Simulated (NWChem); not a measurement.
```tsv
	SMILES	formula	geometry optimised at
A	C#CCCC	C5H8	PBE0/def2-SVP
B	CN(C)C=O	C3H7NO	B3LYP/6-31G* (spherical d)
C	CC(Cl)Cl	C2H4Cl2	PBE0/def2-SVP
D	C1=NC2=NC=NC3=NC=NC(=N1)N23	C6H3N7	B3LYP/6-31G* (spherical d)
```

### Question
Rank by dipole moment, lowest first, as NWChem gives it at B3LYP/STO-3G. Flexible species stand in one conformer each, which need not be the lowest.

### Answer
D (0.00 D), A (0.66 D), C (2.41 D), B (2.74 D)
